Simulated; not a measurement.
**Zirconium, beta-Sn type under r²SCAN: structure, energy and stiffness**

The plan for zirconium in the beta-Sn type structure: relax it, solve it on a dense k-mesh, then scale the cell to 7 volumes from 88 to 112 % of the relaxed one and try a fit of the equation of state. The start is ferromagnetic. The k-meshes are 12×12×8 for the relaxation; 19×19×18 for the dense run; 13×13×13 for the volumes.

Computed with an electronic-structure code (DFT r2SCAN, plane waves (500 eV) with PAW, scalar-relativistic; PBE-made PAW files, unless a step says otherwise).

### 1 The system as given

The structure is tetragonal, space group I4_1/amd (No. 141). The conventional cell has a = 5.637 Å, b = 5.637 Å, c = 3.078 Å, α = 90.00°, β = 90.00°, γ = 90.00°. Around Zr (site symmetry -4m2) lie 6 Zr at 2.92 to 3.08 Å.

Coordinates:

```
CELL_PARAMETERS angstrom
-2.81830 2.81830 1.53879
2.81830 -2.81830 1.53879
2.81830 2.81830 -1.53879
ATOMIC_POSITIONS crystal
Zr 0.00000 0.00000 0.00000
Zr 0.75000 0.25000 0.50000
```

Starting moments (μB): +1 ×2.

### 2 Relaxation of the cell

File input.yaml:

```yaml
crystal:
  lattice:
    - [-2.8183043902, 2.8183043902, 1.538794197]
    - [2.8183043902, -2.8183043902, 1.538794197]
    - [2.8183043902, 2.8183043902, -1.538794197]
  atoms:
    - { symbol: Zr, position: [0.0, 0.0, 0.0], spin: 1.0 }
    - { symbol: Zr, position: [0.75, 0.25, 0.5], spin: 1.0 }
hamiltonian:
  xc: r2scan
  pseudopotentials:
    kind: paw
    paw:
      Zr: "pseudopotentials/Zr.paw"
basis:
  ecutwfc: 500
  fft_grid_basis: typed
kpoints:
  mp_grid: { grid: [12, 12, 8], shift: [0, 0, 0] }
magnetization:
  spin_polarized: true
scf:
  occupations: { method: fermi_dirac, width: 0.05 }
relax:
  max_steps: 60
  f_tol: 0.01
  cell: {}
output:
  write_density: true
  write_potential: true
  elf: true
  volumetric_format: npy
```

Launch:

```sh
> dft run input.yaml --threads 2 --pin off --max-ram 6144MiB --backend cpu --events-out ev --progress --plain --runs-dir out
```

Log:

```text
Warning: crystal.symmetry: narrowed to the stabiliser of the k-point mesh — unitary ops 16 → 4; excluded 12 operations that carry a point of the 12×12×8 mesh (shift [0, 0, 0]) off the mesh (the run samples exactly the mesh kpoints.mp_grid names, as under crystal.symmetry.detect: false, and its converged state has the mesh's symmetry, not the crystal's; ε∞, the Born charges and the force constants of a linear response (`dielectric:` by the response, `phonons.method: dfpt`) are averaged over those of the crystal's operations that the state keeps within a tolerance, where `mesh_tensors`, `unaveraged_element` or `gamma_mean_max_change_ev_ang2` stands beside them; a row that `dielectric.field_direction` solves alone is averaged likewise, with nothing beside; a Γ-centred mesh of equal divisions is mapped onto itself by every operation and keeps the whole group, as does a half-shifted one under kpoints.further_shifts: images)
Warning: RAYON_NUM_THREADS=2 ignored (pool sized by the plan → 2); use --threads N
Engine: dft, aarch64-unknown-linux-gnu
Pseudopotentials: kind: paw
Pseudopotential: Zr, paw, valence charge 12, recommended cutoff 500 eV (meta_gga), <dir>
Functional definition: r2SCAN
  parameter k0 = 0.174
  parameter k1 = 0.065
  parameter a1 = 4.9479
  exchange = r2scan_x(k0 = k0, k1 = k1, a1 = a1)
  correlation = r2scan_c
Crystal: 2 atoms, lattice volume = 48.890 Å³
Basis set: ecut = 500 eV, 1253 PW (Γ), exchange–correlation on 128×128×128 points (64 copies of the dense FFT grid, shifted against one another)
Bands: 17, of which v1, the nominal top of the filled ones, is band 12 counted from 1 (11 counted from 0)
Symmetry: 4 space group operations
k-points: 320 of 1152
Non-local potential: Zr, projectors of the file, l = 0: 3, l = 1: 2, l = 2: 2, l = 3: 2
PAW form: soft (Blöchl's): semilocal exchange-correlation on the pseudo side does not see the compensation charge
PAW frozen core: Zr, regenerated for the run's functional (the file was generated under x = pbe(κ = 0.804, μ = 0.2195149727645171), c = pbe(β = 0.06672455060314922))
PAW one-centre angular grid: Zr, 590 points (default); XC on 160 Gauss nodes
Initial density: superposition of atomic densities (chi_scale 0.1, normalization cell)
Starting moments: Σ|m| = 2 μB on 2 of 2 sites
Initial wavefunctions: pseudopotential atomic-orbital guess
Functional: x = r2scan, c = r2scan; τ floored in thin density (d = 2e-4 eV/Å³)
iter 1 solved again at ethr=1.96e-3 eV; its pass at ethr=3.10e-3 eV (dr2=4.70e-1 eV) is discarded
SCF iter   1: F=—  HF=-8388.703342 eV  |F-HF|=—  |Δ(HF+E_count)|=         —  Δρ=2.48e-2 (↑2.48e-2 ↓1.21e-2)  dr2=5.73e-1  dr2_τ=9.80e-3  dr2_m=6.93e-2  M=1.291 μB ∫|m|=1.291 μB  β_m=0.85  ethr=1.96e-3  ⟨swp⟩=2.0  Hψ=64118  notcnv=0
Mixer restart at iter 1: flushing history
preconditioner: auto → Kerker (q_TF=auto, 2.423 Å⁻¹)  [metal: Δε(μ)=0.002 eV  Ē_g=4.039 eV  σ=0.050 eV  W_gap=0.01  n_scr=16 (ndim 8)  ℏωp=15.0 eV  f_vac=0.000  D(μ)=2.49/eV (n_scr^D=16)]
spin=Collinear: Kerker preconditioning applied to the charge; magnetization (m = ρ↑ − ρ↓) channel mixes plain (no charge-response kernel on spin).
SCF iter   2: F=—  HF=-8388.866788 eV  |F-HF|=—  |Δ(HF+E_count)|=   1.63e-1  Δρ=1.27e-2 (↑1.27e-2 ↓9.43e-3)  dr2=2.60e-1  dr2_τ=1.24e-3  dr2_m=6.78e-3  M=1.196 μB ∫|m|=1.197 μB  β_m=0.53  ethr=1.96e-3  ⟨swp⟩=2.2  Hψ=17200  notcnv=0  κ⁻¹=1.0e0(r=1)
SCF iter   3: F=—  HF=-8388.960786 eV  |F-HF|=—  |Δ(HF+E_count)|=         —  Δρ=6.88e-3 (↑4.06e-3 ↓6.88e-3)  dr2=5.54e-2  dr2_τ=4.28e-4  dr2_m=2.71e-3  M=0.871 μB ∫|m|=0.926 μB  β_m=1.00  ethr=1.08e-3  ⟨swp⟩=2.9  Hψ=23852  notcnv=0  defer=5
Mixer restart at iter 3: flushing history
SCF iter   4: F=—  HF=-8388.981971 eV  |F-HF|=—  |Δ(HF+E_count)|=   2.12e-2  Δρ=4.36e-3 (↑4.07e-3 ↓4.36e-3)  dr2=3.27e-2  dr2_τ=1.87e-4  dr2_m=9.32e-4  M=0.788 μB ∫|m|=0.840 μB  β_m=1.00  ethr=2.31e-4  ⟨swp⟩=2.6  Hψ=17219  notcnv=0  defer=6  κ⁻¹=1.0e0(r=1)
SCF iter   5: F=—  HF=-8388.998917 eV  |F-HF|=—  |Δ(HF+E_count)|=   1.69e-2  Δρ=2.06e-3 (↑2.06e-3 ↓1.78e-3)  dr2=4.38e-3  dr2_τ=7.69e-5  dr2_m=3.64e-4  M=0.600 μB ∫|m|=0.639 μB  β_m=1.00  ethr=1.36e-4  ⟨swp⟩=2.1  Hψ=20706  notcnv=0  defer=9  κ⁻¹=9.5e-2(r=2)
SCF iter   6: F=—  HF=-8389.000711 eV  |F-HF|=—  |Δ(HF+E_count)|=   1.79e-3  Δρ=9.86e-4 (↑8.03e-4 ↓9.86e-4)  dr2=6.98e-4  dr2_τ=9.78e-6  dr2_m=4.52e-5  M=0.506 μB ∫|m|=0.531 μB  β_m=1.00  ethr=1.83e-5  ⟨swp⟩=2.0  Hψ=21201  notcnv=0  defer=9  κ⁻¹=6.6e-3(r=3)
SCF iter   7: F=—  HF=-8388.999002 eV  |F-HF|=—  |Δ(HF+E_count)|=   1.71e-3  Δρ=6.61e-4 (↑5.18e-4 ↓6.61e-4)  dr2=3.27e-4  dr2_τ=4.13e-6  dr2_m=1.42e-5  M=0.509 μB ∫|m|=0.526 μB  β_m=1.00  ethr=2.91e-6  ⟨swp⟩=2.4  Hψ=17974  notcnv=0  defer=4  κ⁻¹=2.2e-3(r=4)
SCF iter   8: F=—  HF=-8388.998967 eV  |F-HF|=—  |Δ(HF+E_count)|=   3.47e-5  Δρ=4.22e-4 (↑4.22e-4 ↓3.62e-4)  dr2=8.65e-5  dr2_τ=2.33e-6  dr2_m=4.10e-5  M=0.535 μB ∫|m|=0.546 μB  β_m=1.00  ethr=1.36e-6  ⟨swp⟩=2.1  Hψ=18417  notcnv=0  defer=4  κ⁻¹=1.1e-4(r=5)
SCF iter   9: F=—  HF=-8388.999518 eV  |F-HF|=—  |Δ(HF+E_count)|=   5.50e-4  Δρ=2.82e-4 (↑2.82e-4 ↓2.22e-4)  dr2=1.44e-5  dr2_τ=1.67e-6  dr2_m=2.39e-5  M=0.589 μB ∫|m|=0.604 μB  β_m=1.00  ethr=3.60e-7  ⟨swp⟩=2.0  Hψ=19097  notcnv=0  defer=4  κ⁻¹=8.5e-5(r=6)
SCF iter  10: F=—  HF=-8388.999419 eV  |F-HF|=—  |Δ(HF+E_count)|=   9.86e-5  Δρ=1.64e-4 (↑1.64e-4 ↓1.44e-4)  dr2=7.59e-6  dr2_τ=5.15e-7  dr2_m=8.35e-6  M=0.609 μB ∫|m|=0.625 μB  β_m=1.00  ethr=6.00e-8  ⟨swp⟩=2.3  Hψ=19438  notcnv=0  defer=3  κ⁻¹=7.8e-5(r=7)
SCF iter  11: F=—  HF=-8388.999265 eV  |F-HF|=—  |Δ(HF+E_count)|=   1.54e-4  Δρ=8.85e-5 (↑5.81e-5 ↓8.85e-5)  dr2=5.97e-6  dr2_τ=5.61e-8  dr2_m=9.07e-7  M=0.619 μB ∫|m|=0.635 μB  β_m=1.00  ethr=3.16e-8  ⟨swp⟩=2.0  Hψ=19126  notcnv=0  defer=3  κ⁻¹=1.7e-5(r=8)
SCF iter  12: F=—  HF=-8388.999197 eV  |F-HF|=—  |Δ(HF+E_count)|=   6.86e-5  Δρ=4.22e-5 (↑2.92e-5 ↓4.22e-5)  dr2=1.74e-6  dr2_τ=2.36e-8  dr2_m=1.60e-7  M=0.615 μB ∫|m|=0.632 μB  β_m=1.00  ethr=2.49e-8  ⟨swp⟩=2.0  Hψ=18733  notcnv=0  defer=3  κ⁻¹=3.4e-6(r=8)
SCF iter  13: F=—  HF=-8388.999195 eV  |F-HF|=—  |Δ(HF+E_count)|=   1.92e-6  Δρ=2.22e-5 (↑1.33e-5 ↓2.22e-5)  dr2=3.94e-7  dr2_τ=5.66e-9  dr2_m=4.74e-8  M=0.607 μB ∫|m|=0.624 μB  β_m=1.00  ethr=7.25e-9  ⟨swp⟩=2.0  Hψ=18949  notcnv=0  defer=3  κ⁻¹=8.2e-6(r=8)
SCF iter  14: F=—  HF=-8388.999195 eV  |F-HF|=—  |Δ(HF+E_count)|=   1.98e-7  Δρ=1.90e-5 (↑1.79e-5 ↓1.90e-5)  dr2=4.41e-8  dr2_τ=1.14e-8  dr2_m=1.41e-7  M=0.607 μB ∫|m|=0.624 μB  β_m=1.00  ethr=1.64e-9  ⟨swp⟩=2.0  Hψ=18667  notcnv=0  defer=3  κ⁻¹=3.2e-5(r=8)
SCF iter  15: F=—  HF=-8388.999196 eV  |F-HF|=—  |Δ(HF+E_count)|=   1.34e-6  Δρ=9.11e-6 (↑9.11e-6 ↓7.42e-6)  dr2=2.64e-8  dr2_τ=1.68e-9  dr2_m=2.04e-8  M=0.604 μB ∫|m|=0.621 μB  β_m=1.00  ethr=1.84e-10  ⟨swp⟩=4.0  Hψ=27407  notcnv=0  defer=3  κ⁻¹=5.8e-5(r=8)
SCF iter  16: F=—  HF=-8388.999196 eV  |F-HF|=—  |Δ(HF+E_count)|=   3.06e-7  Δρ=5.48e-6 (↑5.48e-6 ↓5.34e-6)  dr2=7.28e-9  dr2_τ=6.65e-10  dr2_m=9.31e-9  M=0.603 μB ∫|m|=0.620 μB  β_m=1.00  ethr=1.10e-10  ⟨swp⟩=2.2  Hψ=19156  notcnv=0  defer=3  κ⁻¹=6.1e-5(r=8)
SCF iter  17: F=—  HF=-8388.999196 eV  |F-HF|=—  |Δ(HF+E_count)|=   1.05e-7  Δρ=1.73e-6 (↑1.67e-6 ↓1.73e-6)  dr2=1.47e-9  dr2_τ=4.81e-11  dr2_m=5.38e-10  M=0.602 μB ∫|m|=0.618 μB  β_m=1.00  ethr=3.04e-11  ⟨swp⟩=4.0  Hψ=26954  notcnv=0  defer=3  κ⁻¹=2.6e-5(r=8)
SCF iter  18: F=—  HF=-8388.999196 eV  |F-HF|=—  |Δ(HF+E_count)|=   3.85e-8  Δρ=1.41e-6 (↑1.41e-6 ↓1.14e-6)  dr2=4.57e-10  dr2_τ=3.55e-11  dr2_m=4.84e-10  M=0.602 μB ∫|m|=0.619 μB  β_m=1.00  ethr=6.14e-12  ⟨swp⟩=4.8  Hψ=56668  notcnv=0  κ⁻¹=2.6e-5(r=8)
SCF iter  19: F=—  HF=-8388.999196 eV  |F-HF|=—  |Δ(HF+E_count)|=   4.62e-9  Δρ=7.29e-7 (↑7.29e-7 ↓6.59e-7)  dr2=2.21e-10  dr2_τ=6.75e-12  dr2_m=1.20e-10  M=0.602 μB ∫|m|=0.619 μB  β_m=1.00  ethr=1.91e-12  ⟨swp⟩=6.4  Hψ=48096  notcnv=0  κ⁻¹=9.1e-6(r=8)
SCF iter  20: F=-8388.999196 eV  HF=-8388.999196 eV  |F-HF|=5.68e-10  |Δ(HF+E_count)|=  7.75e-10  Δρ=5.29e-7 (↑4.81e-7 ↓5.29e-7)  dr2=1.68e-11  dr2_τ=1.28e-11  dr2_m=1.07e-10  M=0.602 μB ∫|m|=0.619 μB  ethr=1.00e-12  ⟨swp⟩=6.2  Hψ=47961  notcnv=0
SCF 1 converged in 20 iterations: F = -8388.999196 eV  dr2 = 1.68e-11
relax step   1: F+E_penalty+E_count = -8388.99919643 eV  Δ(F+E_penalty+E_count) = +0.000e0 eV  max|allowed force component| = 1.336e-3 eV/Å  Δτ_max = 0.0000 Å  P = -3.192 GPa  Ω = 48.890 Å³  (20 SCF iters, dr2 threshold 1.00e-7 eV, accepted)
[... from here on, the SCF cycles and remarks between the steps are left out ...]
relax step   2: F+E_penalty+E_count = -8389.00609963 eV  Δ(F+E_penalty+E_count) = -6.903e-3 eV  max|allowed force component| = 6.452e-4 eV/Å  Δτ_max = 0.0005 Å  P = +3.373 GPa  Ω = 45.008 Å³  energy of the carried Pulay correction = +1.894e-3 eV  (17 SCF iters, dr2 threshold 2.00e-7 eV, accepted)
relax step   3: F+E_penalty+E_count = -8389.02391541 eV  Δ(F+E_penalty+E_count) = -1.782e-2 eV  max|allowed force component| = 2.687e-3 eV/Å  Δτ_max = 0.0001 Å  P = -0.126 GPa  Ω = 46.857 Å³  energy of the carried Pulay correction = +9.590e-4 eV  (15 SCF iters, dr2 threshold 2.00e-7 eV, accepted)
relax step   4: F+E_penalty+E_count = -8389.02550557 eV  Δ(F+E_penalty+E_count) = -1.590e-3 eV  max|allowed force component| = 3.910e-3 eV/Å  Δτ_max = 0.0027 Å  P = -0.047 GPa  Ω = 46.772 Å³  energy of the carried Pulay correction = +9.840e-4 eV  (13 SCF iters, dr2 threshold 2.00e-7 eV, accepted)
relax step   5: F+E_penalty+E_count = -8389.09032007 eV  Δ(F+E_penalty+E_count) = -6.481e-2 eV  max|allowed force component| = 9.427e-3 eV/Å  Δτ_max = 0.0042 Å  P = +0.022 GPa  Ω = 46.512 Å³  energy of the carried Pulay correction = +1.113e-3 eV  (16 SCF iters, dr2 threshold 2.00e-7 eV, accepted)
relax step   6: F+E_penalty+E_count = -8389.23211006 eV  Δ(F+E_penalty+E_count) = -1.418e-1 eV  max|allowed force component| = 9.448e-3 eV/Å  Δτ_max = 0.0004 Å  P = +0.175 GPa  Ω = 46.081 Å³  energy of the carried Pulay correction = +1.331e-3 eV  (16 SCF iters, dr2 threshold 2.00e-7 eV, accepted)
relax step   7: F+E_penalty+E_count = -8389.41228114 eV  Δ(F+E_penalty+E_count) = -1.802e-1 eV  max|allowed force component| = 8.817e-4 eV/Å  Δτ_max = 0.0006 Å  P = +1.268 GPa  Ω = 45.427 Å³  energy of the carried Pulay correction = +1.662e-3 eV  (15 SCF iters, dr2 threshold 2.00e-7 eV, accepted)
relax step   8: F+E_penalty+E_count = -8389.60536966 eV  Δ(F+E_penalty+E_count) = -1.931e-1 eV  max|allowed force component| = 1.761e-2 eV/Å  Δτ_max = 0.0007 Å  P = +2.173 GPa  Ω = 44.777 Å³  energy of the carried Pulay correction = +2.003e-3 eV  (18 SCF iters, dr2 threshold 2.00e-7 eV, accepted)
relax step   9: F+E_penalty+E_count = -8389.75681153 eV  Δ(F+E_penalty+E_count) = -1.514e-1 eV  max|allowed force component| = 3.657e-2 eV/Å  Δτ_max = 0.0022 Å  P = +3.462 GPa  Ω = 44.355 Å³  energy of the carried Pulay correction = +2.228e-3 eV  (12 SCF iters, dr2 threshold 2.00e-7 eV, accepted)
relax step  10: F+E_penalty+E_count = -8389.81801522 eV  Δ(F+E_penalty+E_count) = -6.120e-2 eV  max|allowed force component| = 2.311e-2 eV/Å  Δτ_max = 0.0083 Å  P = +2.260 GPa  Ω = 44.959 Å³  energy of the carried Pulay correction = +1.925e-3 eV  (13 SCF iters, dr2 threshold 2.00e-7 eV, accepted)
relax step  11: F+E_penalty+E_count = -8389.83474257 eV  Δ(F+E_penalty+E_count) = -1.673e-2 eV  max|allowed force component| = 1.744e-2 eV/Å  Δτ_max = 0.0083 Å  P = -0.078 GPa  Ω = 46.083 Å³  energy of the carried Pulay correction = +1.363e-3 eV  (14 SCF iters, dr2 threshold 2.00e-7 eV, accepted)
relax step  12: F+E_penalty+E_count = -8389.83569563 eV  Δ(F+E_penalty+E_count) = -9.531e-4 eV  max|allowed force component| = 1.040e-2 eV/Å  Δτ_max = 0.0046 Å  P = +0.048 GPa  Ω = 46.021 Å³  energy of the carried Pulay correction = +1.404e-3 eV  (11 SCF iters, dr2 threshold 2.00e-7 eV, accepted)
relax step  13: F+E_penalty+E_count = -8389.83570847 eV  Δ(F+E_penalty+E_count) = -1.284e-5 eV  max|allowed force component| = 4.997e-3 eV/Å  Δτ_max = 0.0008 Å  P = -0.004 GPa  Ω = 46.046 Å³  energy of the carried Pulay correction = +1.391e-3 eV  (9 SCF iters, dr2 threshold 1.13e-8 eV, accepted)
relax step  14: F+E_penalty+E_count = -8389.84375825 eV  Δ(F+E_penalty+E_count) = -8.050e-3 eV  max|allowed force component| = 4.980e-3 eV/Å  Δτ_max = 0.0000 Å  P = +0.109 GPa  Ω = 46.046 Å³  stress off target by 3.51e-1 GPa  SCF on the basis re-selected at this cell (its energy is not comparable with the rows above)  (10 SCF iters)
relax step  15: F+E_penalty+E_count = -8389.84394102 eV  Δ(F+E_penalty+E_count) = -1.828e-4 eV  max|allowed force component| = 4.883e-4 eV/Å  Δτ_max = 0.0007 Å  P = +0.051 GPa  Ω = 46.073 Å³  energy of the carried Pulay correction = -1.221e-5 eV  (8 SCF iters, dr2 threshold 2.00e-7 eV, accepted)
relax step  16: F+E_penalty+E_count = -8389.84394149 eV  Δ(F+E_penalty+E_count) = -4.682e-7 eV  max|allowed force component| = 1.427e-4 eV/Å  Δτ_max = 0.0000 Å  P = +0.004 GPa  Ω = 46.097 Å³  energy of the carried Pulay correction = -2.563e-5 eV  (9 SCF iters, accepted)
relax step  17: F+E_penalty+E_count = -8389.84396868 eV  Δ(F+E_penalty+E_count) = -2.720e-5 eV  max|allowed force component| = 1.424e-4 eV/Å  Δτ_max = 0.0000 Å  P = +0.004 GPa  Ω = 46.097 Å³  stress off target by 1.23e-2 GPa  SCF on the basis re-selected at this cell (its energy is not comparable with the rows above)  (7 SCF iters)
basis re-selected at this cell: Δ(F+E_penalty+E_count) = -2.720e-5 eV, ΔP = +0.000 GPa vs the last step (what re-selecting the basis moved, of the pressure what is left beyond the Pulay correction that the steps carried, after the strain that the cell walked since its last selection, with what the two solves' SCF thresholds leave and, on support functions, any second-order correction that the steps lacked; it is no measure of the basis error at this ecutwfc). This SCF's stress stands 1.23e-2 GPa from its target on what of the cell is left free (relax.cell.stress_tol is 5.00e-2 GPa) and its largest allowed force component is 1.42e-4 eV/Å (relax.f_tol is 1.00e-2 eV/Å): within both
SCF converged after 7 iterations
Stability not checked: this state was not tested for a lower state beside it, because the mixer in use, unlike msr1, does not test its closes by its own steps (another_mixer; see scf.mixing.algorithm and scf.lower_state_search)
Magnetization: 0.0000 μB (12.0000 up, 12.0000 down)
Absolute magnetization: 0.0000 μB (∫|ρ↑−ρ↓|, with the PAW one-centre terms)
Spin contamination: 0.0000 ħ² per cell (⟨S²⟩ above its minimum at these occupations)
Per-site moments (μB) at R_I (Å): [(8.09583405360468e-8, 1.2566250443153217), (8.095834053316516e-8, 1.2566250443153217)]
Free energy (F): -8389.843969 eV
Harris-Foulkes:  -8389.843969 eV  (|F-HF|=5.46e-12)
Internal energy: -8389.818899 eV  (E = F + TS)
E sigma→0 (E₀):  -8389.831434 eV
Entropy (-TS):   -0.025069 eV (-12.535 meV/atom)
Fermi energy:    13.979371 eV
--- Per-component energies (eV) ---
  E_band       = -208.084100
  E_kinetic    = 664.527633
  E_local      = -1247.006013  (includes V_loc(G=0)·N_el)
  E_nonlocal   = 160.860813
  E_hartree    = 386.045996
  E_xc         = -310.399426
  E_vxc        = -421.049134  (∫ρ·V_xc dr)
  E_paw        = -5942.366182  (= ΣΔE_a)
  E_vpaw       = -162.523993  (= ΣTr[D̂ρ^β])
  E_aug_tail   = 0.000020  (compensation charges beyond the density's cutoff)
  E_vtau       = 25.014614  (kinetic-family band-sum trace: ∫τ·v_τ [+ j·A + Jᵃ·Aᵃ] dr)
  E_ewald      = -2101.152257
  E_core_change = -0.329483  (= ΣΔE_core)
  E_smearing   = -0.025069  (= −TS)
  E_closure    = 0.000000  (closes the sum)
  Σ components = -8389.843969   (vs F -8389.843969, Δ=0.00e0)
--- Forces (eV/Å), atoms counted from 1 ---
  atom   1  Zr    -0.00014241     0.00014241    -0.00000000
  atom   2  Zr     0.00014241    -0.00014241     0.00000000
  max |Σ_I F_I| component: 0.00e0 eV/Å
--- Stress (GPa, compression-positive) ---
        0.008342      -0.003992      -0.002882
       -0.003992       0.008342      -0.002882
       -0.002882      -0.002882      -0.003338
  P = ⅓ Tr σ = 0.0044 GPa (0.044 kbar)
--- Band table (eV; the first three rows and the last of 640) ---
  k-point 0 ↑: bands = ["-36.2902", "-36.0996", "-14.2076", "-13.2818", "-13.1187", "-13.1110", "-13.0770", "-12.9894", "8.2082", "11.0446", "14.6409", "15.1107", "15.1644", "15.5864", "15.6778", "16.2658", "16.4050"]
  k-point 1 ↑: bands = ["-36.2687", "-36.0922", "-14.1512", "-13.3911", "-13.2054", "-13.1686", "-13.1334", "-12.9955", "8.6694", "11.5161", "14.4554", "14.4921", "14.6504", "15.7616", "15.9975", "16.0337", "16.2468"]
  k-point 2 ↑: bands = ["-36.2132", "-36.0774", "-13.9970", "-13.6452", "-13.5088", "-13.2798", "-13.1839", "-13.0395", "9.8620", "12.5668", "13.5265", "13.7630", "13.7872", "14.7076", "16.8283", "17.1584", "17.1755"]
  k-point 319 ↓: bands = ["-36.0949", "-36.0949", "-14.1603", "-14.1603", "-13.2895", "-13.2895", "-13.2693", "-13.2693", "10.9897", "10.9897", "13.0517", "13.0517", "15.8934", "15.8934", "16.9649", "16.9649", "19.6907"]
--- Relaxed structure (15 steps of the walk, 15 accepted, 2 SCFs on fresh bases) ---
  F+E_penalty+E_count = -8389.84396868 eV   max|allowed force component| = 1.424e-4 eV/Å   (the final SCF, on the basis selected at the relaxed cell)
  cell:  # Å, volume = 46.0971 Å³
    - [-3.6680659364563506, 3.664690325198387, 1.5948157178142064]
    - [3.664690325198387, -3.6680659364563506, 1.5948157178142064]
    - [1.9726020556295676, 1.9726020556295676, -1.600998156015803]
  atoms:
    - { symbol: Zr, position: [-0.00025328614294805696, 0.00025328614294805696, 8.00430335699807e-36] }
    - { symbol: Zr, position: [0.7502532861429478, 0.2497467138570518, 0.4999999999999998] }
```

Run time: 16 min. Hardware: 2 threads of Arm Neoverse V1, shared host; peak memory 0.94 GiB.

The steps of the relaxation:

```tsv
step	energy change (meV/atom)	largest force (eV/Å)	pressure (GPa)	volume (Å³/atom)
1	0.00	0.0013	-3.19	24.445
2	-3.45	0.0006	3.37	22.504
3	-12.36	0.0027	-0.13	23.428
4	-13.15	0.0039	-0.05	23.386
5	-45.56	0.0094	0.02	23.256
6	-116.46	0.0094	0.17	23.041
7	-206.54	0.0009	1.27	22.713
8	-303.09	0.0176	2.17	22.389
9	-378.81	0.0366	3.46	22.177
10	-409.41	0.0231	2.26	22.480
11	-417.77	0.0174	-0.08	23.041
12	-418.25	0.0104	0.05	23.010
13	-418.26	0.0050	0.00	23.023
14	-422.28	0.0050	0.11	23.023
15	-422.37	0.0005	0.05	23.036
16	-422.37	0.0001	0.00	23.049
17	-422.39	0.0001	0.00	23.049
```

Steps that repeat a cell are solved on a basis chosen anew, so their changes of energy are no gain of the relaxation.

The cell of the run, before and after:

|  | before | after | change |
| --- | --- | --- | --- |
| a (Å) | 4.272 | 5.425 | +27.0 % |
| b (Å) | 4.272 | 5.425 | +27.0 % |
| c (Å) | 4.272 | 3.216 | -24.7 % |
| α (°) | 97.45 | 98.44 | +1.0 % |
| β (°) | 97.45 | 98.44 | +1.0 % |
| γ (°) | 137.78 | 145.81 | +5.8 % |
| volume (Å³/atom) | 24.445 | 23.049 | -5.7 % |
| shortest distance (Å) | 2.921 | 3.046 | +4.3 % |
| space group (spins left aside) | I4_1/amd | C2/c | changed |

(Continued in part 2 of 3.)
